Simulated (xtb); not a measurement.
# C3H10AlO− (SMILES COC[CH2][AlH3-]) at GFN1-xTB, part 2 of 2

xtb 6.7.1.

## 3. The triplet, same level

File coord:

```
$coord angs
    -2.0845900     0.7335100     1.5144200  C
    -1.2919200    -0.3155600     1.0617400  O
    -0.2474100     0.1186900     0.1754900  C
     0.5990600    -1.0330800    -0.3110400  C
     2.0752500    -0.3222300    -1.5707500  Al
    -1.4944300     1.4747500     2.0766900  H
    -2.5774900     1.2580700     0.6804700  H
    -2.8467600     0.3100900     2.1713600  H
    -0.7111200     0.6390300    -0.6773200  H
     0.3767500     0.8529800     0.7089800  H
    -0.0766900    -1.7620500    -0.7854900  H
     0.9927300    -1.5518900     0.5776500  H
     2.9645900     0.7429500    -0.7394500  H
     1.3531500     0.4197300    -2.8135400  H
     2.9689000    -1.5649700    -2.0692100  H
$end
```

On the command line:

```
$ xtb coord --gfn 1 -c -1 --uhf 2 --grad --parallel 1 > out.txt 2> xtb.err
```

What it wrote:

```text
* xtb version 6.7.1
   ID    Z sym.   atoms
    1    6 C      1, 3, 4
    2    8 O      2
    3   13 Al     5
    4    1 H      6-15

           -------------------------------------------------
          |                Calculation Setup                |
           -------------------------------------------------

          program call               : xtb coord --gfn 1 -c -1 --uhf 2 --grad --parallel 1
          coordinate file            : coord
          omp threads                :                     1

           -------------------------------------------------
          |                 G F N 1 - x T B                 |
           -------------------------------------------------

      * Hamiltonian:
        H0-scaling (s, p, d)           1.850000    2.250000    2.000000
        zeta-weighting                 0.000000
      * Dispersion:
        s8                             2.400000
        a1                             0.630000
        a2                             5.000000
        s9                             0.000000
      * Repulsion:
        kExp                           1.500000
        rExp                           1.000000
      * Coulomb:
        alpha                          2.000000
        third order                    atomic
        anisotropic                    false
      * Halogen bond correction:
        rad-scale                      1.300000
        damping                        0.440000

          ...................................................
          :                      SETUP                      :
          :.................................................:
          :  # basis functions                  46          :
          :  # atomic orbitals                  45          :
          :  # shells                           31          :
          :  # electrons                        32          :
          :  # halogen bonds                     0          :
          :  max. iterations                   250          :
          :  Hamiltonian                  GFN1-xTB          :
          :  restarted?                      false          :
          :  GBSA solvation                  false          :
          :  PC potential                    false          :
          :  electronic temp.          300.0000000     K    :
          :  accuracy                    1.0000000          :
          :  -> integral cutoff          0.2500000E+02      :
          :  -> integral neglect         0.1000000E-07      :
          :  -> SCF convergence          0.1000000E-05 Eh   :
          :  -> wf. convergence          0.2000000E-04 e    :
          :  Broyden damping             0.4000000          :
          :  net charge                         -1          :
          :  unpaired electrons                  2          :
          ...................................................

 iter      E             dE          RMSdq      gap      omega  full diag
   1    -17.6203374 -0.176203E+02  0.668E+00    0.63       0.0  T
   2    -17.7794512 -0.159114E+00  0.414E+00    0.46       1.0  T
   3    -17.5564872  0.222964E+00  0.288E+00    0.65       1.0  T
   4    -17.6968308 -0.140344E+00  0.188E+00    0.75       1.0  T
   5    -17.8054138 -0.108583E+00  0.112E+00    0.57       1.0  T
   6    -17.8182518 -0.128380E-01  0.621E-01    0.41       1.0  T
   7    -17.8267321 -0.848033E-02  0.437E-01    0.51       1.0  T
   8    -17.8279863 -0.125426E-02  0.253E-01    0.42       1.0  T
   9    -17.8276839  0.302401E-03  0.183E-01    0.47       1.0  T
  10    -17.8289100 -0.122604E-02  0.453E-02    0.41       1.0  T
  11    -17.8288876  0.224126E-04  0.551E-02    0.44       1.0  T
  12    -17.8289968 -0.109274E-03  0.515E-03    0.42       5.0  T
  13    -17.8289968  0.885028E-07  0.280E-03    0.42       9.2  T
  14    -17.8289972 -0.401605E-06  0.118E-03    0.42      21.9  T
  15    -17.8289972 -0.410988E-07  0.760E-04    0.42      34.0  T
  16    -17.8289972 -0.200816E-07  0.102E-04    0.42     252.0  T
  17    -17.8289972 -0.455024E-09  0.524E-05    0.42     492.9  T

   *** convergence criteria satisfied after 17 iterations ***

         #    Occupation            Energy/Eh            Energy/eV
      -------------------------------------------------------------
         1        2.0000           -0.6138088             -16.7026
       ...           ...                  ...                  ...
        11        2.0000           -0.3216656              -8.7530
        12        2.0000           -0.3134952              -8.5306
        13        2.0000           -0.2722766              -7.4090
        14        2.0000           -0.2721260              -7.4049
        15        1.9943           -0.2665938              -7.2544
        16        1.0057           -0.2567833              -6.9874
        17        0.9997            0.0225907               0.6147 (HOMO)
        18        0.0003            0.0380344               1.0350 (LUMO)
        19                          0.0499392               1.3589
        20                          0.0560956               1.5264
        21                          0.0651669               1.7733
        22                          0.0883922               2.4053
       ...                                ...                  ...
        45                          1.1279934              30.6943
      -------------------------------------------------------------
                  HL-Gap            0.0154437 Eh            0.4202 eV
             Fermi-level           -0.1156867 Eh           -3.1480 eV

 transition dipole moment (au) for excitation:          16          17
     X       Y       Z
   0.2146  -0.0188  -0.1656  total (au/Debye):    0.272   0.691
 dE (eV)             :    7.602
 oscillator strength :  0.19447E-01

 SCC (total)                   0 d,  0 h,  0 min,  0.025 sec
 SCC setup                      ...        0 min,  0.000 sec (  0.416%)
 Dispersion                     ...        0 min,  0.000 sec (  0.214%)
 classical contributions        ...        0 min,  0.000 sec (  0.087%)
 integral evaluation            ...        0 min,  0.005 sec ( 18.486%)
 iterations                     ...        0 min,  0.008 sec ( 32.742%)
 molecular gradient             ...        0 min,  0.008 sec ( 33.271%)
 printout                       ...        0 min,  0.004 sec ( 14.722%)

         :::::::::::::::::::::::::::::::::::::::::::::::::::::
         ::                     SUMMARY                     ::
         :::::::::::::::::::::::::::::::::::::::::::::::::::::
         :: total energy             -17.683399140173 Eh    ::
         :: gradient norm              0.067766342574 Eh/a0 ::
         :: HOMO-LUMO gap              0.420243186804 eV    ::
         ::.................................................::
         :: SCC energy               -17.828997221632 Eh    ::
         :: -> electrostatic           0.127156631644 Eh    ::
         :: repulsion energy           0.150071583947 Eh    ::
         :: dispersion energy         -0.004473502489 Eh    ::
         :: halogen bond corr.         0.000000000000 Eh    ::
         :: add. restraining           0.000000000000 Eh    ::
         :: total charge              -0.999999999919 e     ::
         :::::::::::::::::::::::::::::::::::::::::::::::::::::

           -------------------------------------------------
          |                Property Printout                |
           -------------------------------------------------

    * Orbital Energies and Occupations

         #    Occupation            Energy/Eh            Energy/eV
      -------------------------------------------------------------
         1        2.0000           -0.6138088             -16.7026
       ...           ...                  ...                  ...
         5        2.0000           -0.4256301             -11.5820
         6        2.0000           -0.4128837             -11.2351
         7        2.0000           -0.3987025             -10.8492
         8        2.0000           -0.3705454             -10.0831
         9        2.0000           -0.3568118              -9.7093
        10        2.0000           -0.3313771              -9.0172
        11        2.0000           -0.3216656              -8.7530
        12        2.0000           -0.3134952              -8.5306
        13        2.0000           -0.2722766              -7.4090
        14        2.0000           -0.2721260              -7.4049
        15        1.9943           -0.2665938              -7.2544
        16        1.0057           -0.2567833              -6.9874
        17        0.9997            0.0225907               0.6147 (HOMO)
        18        0.0003            0.0380344               1.0350 (LUMO)
        19                          0.0499392               1.3589
        20                          0.0560956               1.5264
        21                          0.0651669               1.7733
        22                          0.0883922               2.4053
        23                          0.0953309               2.5941
        24                          0.0996269               2.7110
        25                          0.1070451               2.9128
        26                          0.1175104               3.1976
        27                          0.1188920               3.2352
        28                          0.1458010               3.9674
       ...                                ...                  ...
        45                          1.1279934              30.6943
      -------------------------------------------------------------
                  HL-Gap            0.0154437 Eh            0.4202 eV
             Fermi-level           -0.1156867 Eh           -3.1480 eV

  Mulliken/CM5 charges         n(s)   n(p)   n(d)
     1C     0.19613  0.07668   0.990  2.814  0.000
     2O    -0.47536 -0.58213   1.691  4.784  0.000
     3C     0.21569  0.13623   1.015  2.769  0.000
     4C     0.03384 -0.04234   1.115  2.851  0.000
     5Al    0.07808 -0.16542   1.243  1.327  0.352
     6H    -0.09418 -0.03594   1.094  0.000  0.000
     7H    -0.09420 -0.03592   1.094  0.000  0.000
     8H    -0.05287  0.00737   1.053  0.000  0.000
     9H    -0.06550 -0.00184   1.066  0.000  0.000
    10H    -0.06524 -0.00160   1.065  0.000  0.000
    11H    -0.05591  0.00152   1.056  0.000  0.000
    12H    -0.05579  0.00164   1.056  0.000  0.000
    13H    -0.18709 -0.11867   1.187  0.000  0.000
    14H    -0.18671 -0.11829   1.187  0.000  0.000
    15H    -0.19089 -0.12130   1.191  0.000  0.000

Wiberg/Mayer (AO) data.
largest (>0.10) Wiberg bond orders for each atom

 ---------------------------------------------------------------------------
     #   Z sym  total        # sym  WBO       # sym  WBO       # sym  WBO
 ---------------------------------------------------------------------------
     1   6 C    3.913 --     6 H    0.962     7 H    0.961     8 H    0.960
                             2 O    0.952
     2   8 O    2.002 --     1 C    0.952     3 C    0.902
     3   6 C    3.910 --     4 C    1.017    10 H    0.935     9 H    0.935
                             2 O    0.902
     4   6 C    3.561 --     3 C    1.017    11 H    0.926    12 H    0.925
                             5 Al   0.517
     5  13 Al   3.345 --    13 H    0.828    14 H    0.828    15 H    0.817
                             4 C    0.517
     6   1 H    1.144 --     1 C    0.962
     7   1 H    1.145 --     1 C    0.961
     8   1 H    1.087 --     1 C    0.960
     9   1 H    1.173 --     3 C    0.935
    10   1 H    1.172 --     3 C    0.935
    11   1 H    1.213 --     4 C    0.926
    12   1 H    1.213 --     4 C    0.925
    13   1 H    0.957 --     5 Al   0.828
    14   1 H    0.957 --     5 Al   0.828
    15   1 H    0.956 --     5 Al   0.817
 ---------------------------------------------------------------------------

Topologies differ in total number of bonds
Writing topology from bond orders to xtbtopo.mol

 dipole moment from electron density (au)
     X       Y       Z
  -1.1443   0.0957   0.8711  total (Debye):    3.663

           -------------------------------------------------
          | TOTAL ENERGY              -17.683399140173 Eh   |
          | GRADIENT NORM               0.067766342574 Eh/α |
          | HOMO-LUMO GAP               0.420243186804 eV   |
           -------------------------------------------------

------------------------------------------------------------------------
------------------------------------------------------------------------
 total:
 * wall-time:     0 d,  0 h,  0 min,  0.033 sec
 *  cpu-time:     0 d,  0 h,  0 min,  0.033 sec
 * ratio c/w:     1.000 speedup
 SCF:
 * wall-time:     0 d,  0 h,  0 min,  0.025 sec
 *  cpu-time:     0 d,  0 h,  0 min,  0.025 sec
 * ratio c/w:     1.000 speedup
```

Standard error:

```text
normal termination of xtb
```

It took 0.055 s on 1 thread of Intel Xeon Platinum 8488C (Sapphire Rapids), shared host.

## 4. Summary of results

The summary covers parts 1 to 2.

At GFN1-xTB:

| quantity | value |
| --- | --- |
| singlet: total energy | -17.93824 Eh |
| singlet: HOMO energy | -5.69 eV |
| singlet: LUMO energy | -0.45 eV |
| singlet: HOMO–LUMO gap | 5.24 eV |
| singlet: dispersion energy | -11.75 kJ/mol |
| singlet: largest force on an atom | 0.294 eV/Å |
| triplet: total energy | -17.68340 Eh |
| triplet: HOMO energy (partly filled) | 0.61 eV |
| triplet: LUMO energy | 1.03 eV |
| triplet: dispersion energy | -11.75 kJ/mol |
| triplet: largest force on an atom | 2.545 eV/Å |
| vertical energy of the triplet above the singlet | 6.934 eV |

**Reading.** The method runs without spin polarisation, so open shells lack the exchange term that lowers high spin: such gaps come out too high and can have the wrong sign. The largest force (singlet) is 0.29 eV/Å: the shape isn't a stationary point for this species at this level. At this shape the triplet lies 6.93 eV (669 kJ/mol) above the singlet. For an anion a state so high probably lies above electron detachment. Mulliken charges (triplet) run from -0.48 on O2 to +0.22 on C3. The HOMO (triplet) lies at positive energy, 0.61 eV: the electron is unbound at this level or held by a compact basis; values depend on the basis.
